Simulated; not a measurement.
# A bilayer of two SnO sheets of the puckered type: two sheets slid over each other, part 2 of 4

Aim: map the energy of a bilayer of two SnO sheets of the puckered type (8 atoms in the cell) over two coordinates, and find its wells, ridges and stiffness.

DFT PBE+D3(BJ), scalar-relativistic, plane waves, PAW.

**4. Point (2/8, 2/8) of the map's two axes**

The input, input.yaml:

```yaml
crystal:
  lattice:
    - [3.9397257363, 0.0, 0.0]
    - [0.0, 3.3762903393, 0.0]
    - [0.0, 0.0, 22.826812096]
  atoms:
    - { symbol: Sn, position: [0.1289479772, 0.25, 0.3137503461] }
    - { symbol: Sn, position: [0.6289479772, 0.75, 0.1971365945] }
    - { symbol: O, position: [0.4310520228, 0.75, 0.2847792509] }
    - { symbol: O, position: [-0.0689479772, 0.25, 0.2261222252] }
    - { symbol: Sn, position: [-0.1210520228, 0.0, 0.6058699295] }
    - { symbol: Sn, position: [0.3789479772, 0.5, 0.4892623517] }
    - { symbol: O, position: [0.1810520228, 0.5, 0.5768799317] }
    - { symbol: O, position: [-0.3189479772, 0.0, 0.5182460724] }
basis:
  ecutwfc: 420
kpoints:
  mp_grid: { grid: [7, 8, 1] }
hamiltonian:
  xc: pbe
  pseudopotentials: { kind: paw, paw: { folder: soft_1 } }
  dispersion: d3bj
scf:
  occupations: { method: gaussian, width: 0.05 }
output:
  forces: true
  eigenvalues: true
relax:
  adjacent_minimum: "off"
  f_tol: 0.003
  max_steps: 20
  constraints: [{ site: 1 }, { sites: [0, 2, 3, 4, 5, 6, 7], fix: xy }]
efield:
  axis: 3
  dipole_correction: true
  ramp_width: 0.04
```

Command:

```
> dft run input.yaml --threads 2 --pin off --max-ram 6144MiB --backend cpu --events-out ev --progress --plain --runs-dir out
```

The program printed:

```text
Warning: RAYON_NUM_THREADS=2 ignored (pool sized by the plan → 2); use --threads N
Engine: dft, x86_64-unknown-linux-gnu
Pseudopotentials: kind: paw
Pseudopotential: Sn, paw, valence charge 14, recommended cutoff 420 eV (normal), <dir>
Pseudopotential: O, paw, valence charge 6, recommended cutoff 420 eV (normal), <dir>
Functional definition: PBE
  parameter kappa = 0.804
  parameter beta = 0.06672455060314922
  exchange = pbe_x(kappa = kappa, mu = beta*pi^2/3)
  correlation = pbe_c(beta = beta)
Crystal: 8 atoms, lattice volume = 303.634 Å³
Basis set: ecut = 420 eV, 5987 PW (Γ), exchange–correlation on 54×48×320 points (8 copies of the dense FFT grid, shifted against one another)
Bands: 48, of which v1, the nominal top of the filled ones, is band 40 counted from 1 (39 counted from 0)
Symmetry: 1 space group operations
Space group: P1 (ITA 1), of the structure as read, at distance tolerance 6.7e-5 Å
k-points: 29 of 56 (time reversal used)
Non-local potential: Sn, projectors of the file, l = 0: 2, l = 1: 2, l = 2: 2, l = 3: 1
Non-local potential: O, projectors of the file, l = 0: 2, l = 1: 2, l = 2: 1
PAW form: soft (Blöchl's): semilocal exchange-correlation on the pseudo side does not see the compensation charge
PAW one-centre angular grid: Sn, 590 points (default); XC on 64 Gauss nodes
PAW one-centre angular grid: O, 110 points (default); XC on 64 Gauss nodes
Initial density: superposition of atomic densities (neutral atoms: chi_scale 0, normalization atom)
Initial wavefunctions: pseudopotential atomic-orbital guess
Functional: x = pbe(κ = 0.804, μ = 0.2195149727645171), c = pbe(β = 0.06672455060314922)
SCF iter   1: F=—  HF=-26375.873484 eV  |F-HF|=—  |Δ(HF+E_count)|=         —  Δρ=9.57e-2  dr2=3.29e1  ethr=3.10e-3  p=0.000 e·Å  D=1.39e-6 V/Å  ΔV_dip=-0.00 eV  dr2_dipole=5.93e-5  V_vac-E_F(+/−)=6.05/6.05 eV  ⟨swp⟩=7.1  Hψ=5543  notcnv=0
efield: sawtooth ramp at fractional position 0.8815 (placed from the atoms, in the widest stretch of the axis that holds none; the zero of the levels goes with the place), width 0.0400; the density the first Hamiltonian is built on has a dipole p = 0.000 e·Å; the dipole correction subtracts the counter field D = 1.39e-6 V/Å, which shifts the + side's vacuum level by -0.00 eV against the − side's; the planar-averaged density in the ramp window peaks in size at 1.8e-6 e/Å³
preconditioner: auto → Resta (q_TF=auto, 2.184 Å⁻¹)  ε∞=2.1  [insulator: Δε(μ)=2.537 eV  Ē_g=17.966 eV  σ=0.050 eV  W_gap=1.00  n_scr=54 (ndim 8)  ℏωp=19.1 eV  f_vac=0.436  D(μ)=0.00/eV (n_scr^D=0)  ε∞_Penn≈2.1  vacuum switching on, ρ_ref=2.3e-2 e/Å³]
SCF iter   2: F=—  HF=-26369.749117 eV  |F-HF|=—  |Δ(HF+E_count)|=    6.12e0  Δρ=6.75e-2  dr2=9.87e0  ethr=3.10e-3  p=0.004 e·Å  D=2.43e-3 V/Å  ΔV_dip=-0.06 eV  dr2_dipole=2.03e-5  V_vac-E_F(+/−)=3.50/3.56 eV  ⟨swp⟩=5.0  Hψ=3745  notcnv=0  defer=89
SCF iter   3: F=—  HF=-26367.916940 eV  |F-HF|=—  |Δ(HF+E_count)|=    1.83e0  Δρ=1.49e-2  dr2=6.13e-1  ethr=3.10e-3  p=0.005 e·Å  D=3.20e-3 V/Å  ΔV_dip=-0.07 eV  dr2_dipole=1.19e-6  V_vac-E_F(+/−)=4.50/4.58 eV  ⟨swp⟩=3.2  Hψ=2517  notcnv=0  defer=80
SCF iter   4: F=—  HF=-26367.859765 eV  |F-HF|=—  |Δ(HF+E_count)|=   5.72e-2  Δρ=6.07e-3  dr2=2.15e-1  ethr=7.67e-4  p=0.005 e·Å  D=3.09e-3 V/Å  ΔV_dip=-0.07 eV  dr2_dipole=2.36e-5  V_vac-E_F(+/−)=3.76/3.83 eV  ⟨swp⟩=3.3  Hψ=2157  notcnv=0  defer=80
SCF iter   5: F=—  HF=-26367.823524 eV  |F-HF|=—  |Δ(HF+E_count)|=   3.62e-2  Δρ=2.52e-3  dr2=3.14e-2  ethr=2.69e-4  p=0.007 e·Å  D=4.42e-3 V/Å  ΔV_dip=-0.10 eV  dr2_dipole=1.45e-6  V_vac-E_F(+/−)=4.03/4.13 eV  ⟨swp⟩=2.8  Hψ=1803  notcnv=0  defer=80
SCF iter   6: F=—  HF=-26367.817785 eV  |F-HF|=—  |Δ(HF+E_count)|=   5.74e-3  Δρ=9.64e-4  dr2=3.42e-3  ethr=3.92e-5  p=0.007 e·Å  D=4.01e-3 V/Å  ΔV_dip=-0.09 eV  dr2_dipole=2.41e-7  V_vac-E_F(+/−)=4.05/4.14 eV  ⟨swp⟩=2.1  Hψ=1824  notcnv=0  defer=80
SCF iter   7: F=—  HF=-26367.817719 eV  |F-HF|=—  |Δ(HF+E_count)|=   6.63e-5  Δρ=7.08e-4  dr2=2.17e-3  ethr=4.28e-6  p=0.007 e·Å  D=3.98e-3 V/Å  ΔV_dip=-0.09 eV  dr2_dipole=6.29e-7  V_vac-E_F(+/−)=4.10/4.19 eV  ⟨swp⟩=2.1  Hψ=1904  notcnv=0  defer=80
SCF iter   8: F=—  HF=-26367.817419 eV  |F-HF|=—  |Δ(HF+E_count)|=   3.00e-4  Δρ=3.47e-4  dr2=5.78e-4  ethr=2.71e-6  p=0.007 e·Å  D=4.16e-3 V/Å  ΔV_dip=-0.10 eV  dr2_dipole=1.05e-8  V_vac-E_F(+/−)=4.10/4.19 eV  ⟨swp⟩=1.9  Hψ=1519  notcnv=0  defer=80
SCF iter   9: F=—  HF=-26367.817308 eV  |F-HF|=—  |Δ(HF+E_count)|=   1.11e-4  Δρ=3.93e-5  dr2=6.18e-6  ethr=7.22e-7  p=0.007 e·Å  D=4.12e-3 V/Å  ΔV_dip=-0.09 eV  dr2_dipole=1.57e-8  V_vac-E_F(+/−)=4.09/4.18 eV  ⟨swp⟩=2.0  Hψ=1733  notcnv=0  defer=80
SCF iter  10: F=—  HF=-26367.817310 eV  |F-HF|=—  |Δ(HF+E_count)|=   1.53e-6  Δρ=1.82e-5  dr2=1.01e-6  ethr=7.73e-9  p=0.007 e·Å  D=4.18e-3 V/Å  ΔV_dip=-0.10 eV  dr2_dipole=3.32e-8  V_vac-E_F(+/−)=4.09/4.18 eV  ⟨swp⟩=2.7  Hψ=2038  notcnv=0  defer=80
SCF iter  11: F=—  HF=-26367.817309 eV  |F-HF|=—  |Δ(HF+E_count)|=   1.66e-8  Δρ=1.02e-5  dr2=2.96e-7  ethr=2.81e-10  p=0.007 e·Å  D=4.13e-3 V/Å  ΔV_dip=-0.09 eV  dr2_dipole=6.14e-9  V_vac-E_F(+/−)=4.09/4.18 eV  ⟨swp⟩=16.5  Hψ=7602  notcnv=0
iter 12 did not close the SCF: its close was put off until two iterations running show no level that it waits for move by more than its bar (scf_convergence_deferred on its scf_iter line)
SCF iter  12: F=-26367.817309 eV  HF=-26367.817309 eV  |F-HF|=9.55e-9  |Δ(HF+E_count)|=   1.83e-8  Δρ=2.58e-6  dr2=1.74e-8  ethr=2.81e-10  p=0.007 e·Å  D=4.14e-3 V/Å  ΔV_dip=-0.09 eV  dr2_dipole=1.27e-9  V_vac-E_F(+/−)=4.09/4.18 eV  ⟨swp⟩=5.3  Hψ=4622  notcnv=0
SCF iter  13: F=-26367.817309 eV  HF=-26367.817309 eV  |F-HF|=1.27e-10  |Δ(HF+E_count)|=   1.14e-9  Δρ=6.38e-7  dr2=9.97e-10  ethr=2.17e-11  p=0.007 e·Å  D=4.15e-3 V/Å  ΔV_dip=-0.09 eV  dr2_dipole=7.60e-11  V_vac-E_F(+/−)=4.09/4.18 eV  ⟨swp⟩=2.3  Hψ=4037  notcnv=0
SCF 1 converged in 13 iterations: F = -26367.817309 eV  dr2 = 9.97e-10
relax step   1: F+E_penalty+E_count = -26367.81730947 eV  Δ(F+E_penalty+E_count) = +0.000e0 eV  max|allowed force component| = 6.307e-2 eV/Å  Δτ_max = 0.0000 Å  (13 SCF iters, dr2 threshold 2.25e-7 eV, accepted)
[... 19 lines left out ...]
relax step   2: F+E_penalty+E_count = -26367.82571257 eV  Δ(F+E_penalty+E_count) = -8.403e-3 eV  max|allowed force component| = 5.165e-2 eV/Å  Δτ_max = 0.1644 Å  (11 SCF iters, dr2 threshold 2.49e-7 eV, accepted)
[... 17 lines left out ...]
relax step   3: F+E_penalty+E_count = -26367.82968417 eV  Δ(F+E_penalty+E_count) = -3.972e-3 eV  max|allowed force component| = 4.115e-2 eV/Å  Δτ_max = 0.1953 Å  (11 SCF iters, dr2 threshold 1.67e-7 eV, accepted)
[... 9 lines left out ...]
relax step   4: F+E_penalty+E_count = -26367.82989993 eV  Δ(F+E_penalty+E_count) = -2.158e-4 eV  max|allowed force component| = 4.510e-3 eV/Å  Δτ_max = 0.0258 Å  (6 SCF iters, dr2 threshold 1.07e-6 eV, accepted)
[... 8 lines left out ...]
relax step   5: F+E_penalty+E_count = -26367.82989998 eV  Δ(F+E_penalty+E_count) = -4.879e-8 eV  max|allowed force component| = 4.543e-3 eV/Å  Δτ_max = 0.0000 Å  (4 SCF iters, accepted)
[... 10 lines left out ...]
relax step   6: F+E_penalty+E_count = -26367.82990590 eV  Δ(F+E_penalty+E_count) = -5.918e-6 eV  max|allowed force component| = 2.313e-3 eV/Å  Δτ_max = 0.0057 Å  (7 SCF iters, accepted)
SCF converged after 7 iterations
Free energy (F): -26367.829906 eV
Harris-Foulkes:  -26367.829906 eV  (|F-HF|=3.00e-9)
Internal energy: -26367.829906 eV  (E = F + TS)
E sigma→0 (E₀):  -26367.829906 eV
Fermi energy:    2.296083 eV
Dipole field:    D = 0.005954 V/Å  (p = 0.009991 e·Å, saw-weighted, corrected)
Work function:   Φ+ = 4.0684 eV   Φ− = 4.2043 eV
Levels:          The Fermi level and band energies are counted from a zero that moves with the ramp; work functions are not
--- Per-component energies (eV) ---
  E_band       = -959.467984
  E_kinetic    = 1339.396219
  E_local      = -45946.884222  (includes V_loc(G=0)·N_el)
  E_nonlocal   = 790.310552
  E_hartree    = 22501.290289
  E_xc         = -787.693388
  E_vxc        = -682.804310  (∫ρ·V_xc dr)
  E_paw        = -18125.447528  (= ΣΔE_a)
  E_vpaw       = -1462.145201  (= ΣTr[D̂ρ^β])
  E_aug_tail   = 0.004062  (compensation charges beyond the density's cutoff)
  E_efield     = 0.000030  (sawtooth field / dipole correction)
  E_vefield    = 0.079731  (∫n·V_field dr)
  E_ewald      = 13862.562265
  E_disp       = -1.368183  (pairwise vdW)
  E_smearing   = -0.000000  (= −TS)
  E_closure    = 0.000000  (closes the sum)
  Σ components = -26367.829906   (vs F -26367.829906, Δ=0.00e0)
--- Forces (eV/Å), atoms counted from 1 ---
  atom   1  Sn    -0.10263523    -0.04581646     0.00123196
  atom   2  Sn    -0.01803103    -0.00467235    -0.00076839
  atom   3  O      0.02131010    -0.02212109    -0.00003009
  atom   4  O      0.01297629     0.00925073    -0.00034586
  atom   5  Sn    -0.01307572     0.00545383     0.00201881
  atom   6  Sn     0.04836374     0.03896202     0.00179683
  atom   7  O     -0.00044182    -0.00923550    -0.00231259
  atom   8  O      0.05153250     0.02817877    -0.00153524
  max |Σ_I F_I| component: 5.54e-5 eV/Å
--- Band table (eV; the first three rows and the last of 29) ---
  k-point 0: bands = ["-19.5812", "-19.4421", "-19.2737", "-19.2041", "-19.1693", "-19.1424", "-19.1356", "-19.1179", "-19.0810", "-19.0723", "-19.0626", "-19.0383", "-19.0290", "-19.0236", "-19.0029", "-18.9778", "-18.9417", "-18.9345", "-18.9002", "-18.8861", "-17.2281", "-17.0826", "-15.4206", "-15.2897", "-6.0221", "-5.7901", "-3.5320", "-2.9557", "-2.7126", "-2.5785", "-2.3226", "-2.1831", "-2.1566", "-1.9696", "-1.0379", "-0.9099", "-0.4100", "-0.2481", "0.5123", "1.1725", "4.4910", "4.6322", "4.7449", "5.6331", "6.0570", "6.6683", "6.7596", "6.9409"]
[... 3 lines left out ...]
--- Relaxed structure (6 steps of the walk, 6 accepted, 0 SCFs on fresh bases) ---
  F+E_penalty+E_count = -26367.82990590 eV   max|allowed force component| = 2.313e-3 eV/Å
  atoms:
    - { symbol: Sn, position: [0.1289479772, 0.25, 0.31375139959826653] }
    - { symbol: Sn, position: [0.6289479772, 0.75, 0.19713659450000004] }
    - { symbol: O, position: [0.4310520228, 0.75, 0.28491920084284156] }
    - { symbol: O, position: [-0.0689479772, 0.25, 0.22597694557241493] }
    - { symbol: Sn, position: [-0.12105202279999999, 0.0, 0.5911922941868912] }
    - { symbol: Sn, position: [0.3789479772, 0.5, 0.47462211597158904] }
    - { symbol: O, position: [0.1810520228, 0.5, 0.5621907668802065] }
    - { symbol: O, position: [-0.3189479772, 0.0, 0.5036163896055147] }
```

Wall time 78 s (2 threads of Intel Xeon 6975P-C (Granite Rapids), shared host); peak memory 0.72 GiB.

Relaxation path:

```
step  E - E(step 1) (eV/cell)  largest force component (eV/Å)
   1                   0.0000                          0.0631
   2                  -0.0084                          0.0517
   3                  -0.0124                          0.0412
   4                  -0.0126                          0.0045
   5                  -0.0126                          0.0045
   6                  -0.0126                          0.0023
```

Step 1 is the start.

From the log: gap on the mesh 2.04 eV; ionisation potential 5.09 eV (top face), 5.22 eV (bottom face); electron affinity 3.05 eV (top face), 3.18 eV (bottom face); dipole along +c 0.010 e·Å per cell.

**5. Grid point (4/8, 2/8) of the map's two axes**

The input, input.yaml:

```yaml
crystal:
  lattice:
    - [3.9397257363, 0.0, 0.0]
    - [0.0, 3.3762903393, 0.0]
    - [0.0, 0.0, 22.826812096]
  atoms:
    - { symbol: Sn, position: [0.1289479772, 0.25, 0.3137513996] }
    - { symbol: Sn, position: [0.6289479772, 0.75, 0.1971365945] }
    - { symbol: O, position: [0.4310520228, 0.75, 0.2849192008] }
    - { symbol: O, position: [-0.0689479772, 0.25, 0.2259769456] }
    - { symbol: Sn, position: [0.1289479772, 0.0, 0.5911922942] }
    - { symbol: Sn, position: [0.6289479772, 0.5, 0.474622116] }
    - { symbol: O, position: [0.4310520228, 0.5, 0.5621907669] }
    - { symbol: O, position: [-0.0689479772, 0.0, 0.5036163896] }
basis:
  ecutwfc: 420
kpoints:
  mp_grid: { grid: [7, 8, 1] }
hamiltonian:
  xc: pbe
  pseudopotentials: { kind: paw, paw: { folder: soft_1 } }
  dispersion: d3bj
scf:
  occupations: { method: gaussian, width: 0.05 }
output:
  forces: true
  eigenvalues: true
relax:
  adjacent_minimum: "off"
  f_tol: 0.003
  max_steps: 20
  constraints: [{ site: 1 }, { sites: [0, 2, 3, 4, 5, 6, 7], fix: xy }]
efield:
  axis: 3
  dipole_correction: true
  ramp_width: 0.04
```

Command:

```
> dft run input.yaml --threads 2 --pin off --max-ram 6144MiB --backend cpu --events-out ev --progress --plain --runs-dir out
```

The program printed (excerpt; [...] marks lines left out):

```text
[...]
relax step   8: F+E_penalty+E_count = -26367.92809294 eV  Δ(F+E_penalty+E_count) = -1.320e-5 eV  max|allowed force component| = 8.185e-4 eV/Å  Δτ_max = 0.0107 Å  (8 SCF iters, accepted)
SCF converged after 8 iterations
Free energy (F): -26367.928093 eV
[...]
E sigma→0 (E₀):  -26367.928093 eV
Fermi energy:    2.366001 eV
Dipole field:    D = 0.000009 V/Å  (p = 0.000014 e·Å, saw-weighted, corrected)
[...]
    - { symbol: Sn, position: [0.6289479772, 0.75, 0.19713659450000004] }
    - { symbol: O, position: [0.4310520228, 0.75, 0.28481948495016807] }
    - { symbol: O, position: [-0.0689479772, 0.25, 0.22598213664362246] }
    - { symbol: Sn, position: [0.1289479772, 0.0, 0.5652918619708244] }
    - { symbol: Sn, position: [0.6289479772, 0.5, 0.4486624084577296] }
    - { symbol: O, position: [0.4310520228, 0.5, 0.5364470079872029] }
    - { symbol: O, position: [-0.0689479772, 0.0, 0.4776078216913382] }
```

It took 92 s on 2 threads of Intel Xeon 6975P-C (Granite Rapids), shared host; peak memory 0.74 GiB.

Over 8 steps the energy fell by 0.047 eV, and no atom moved more than 0.59 Å.

From the log: gap on the mesh 1.88 eV; ionisation potential 5.00 eV; electron affinity 3.12 eV.

[end of part 2 of 4]
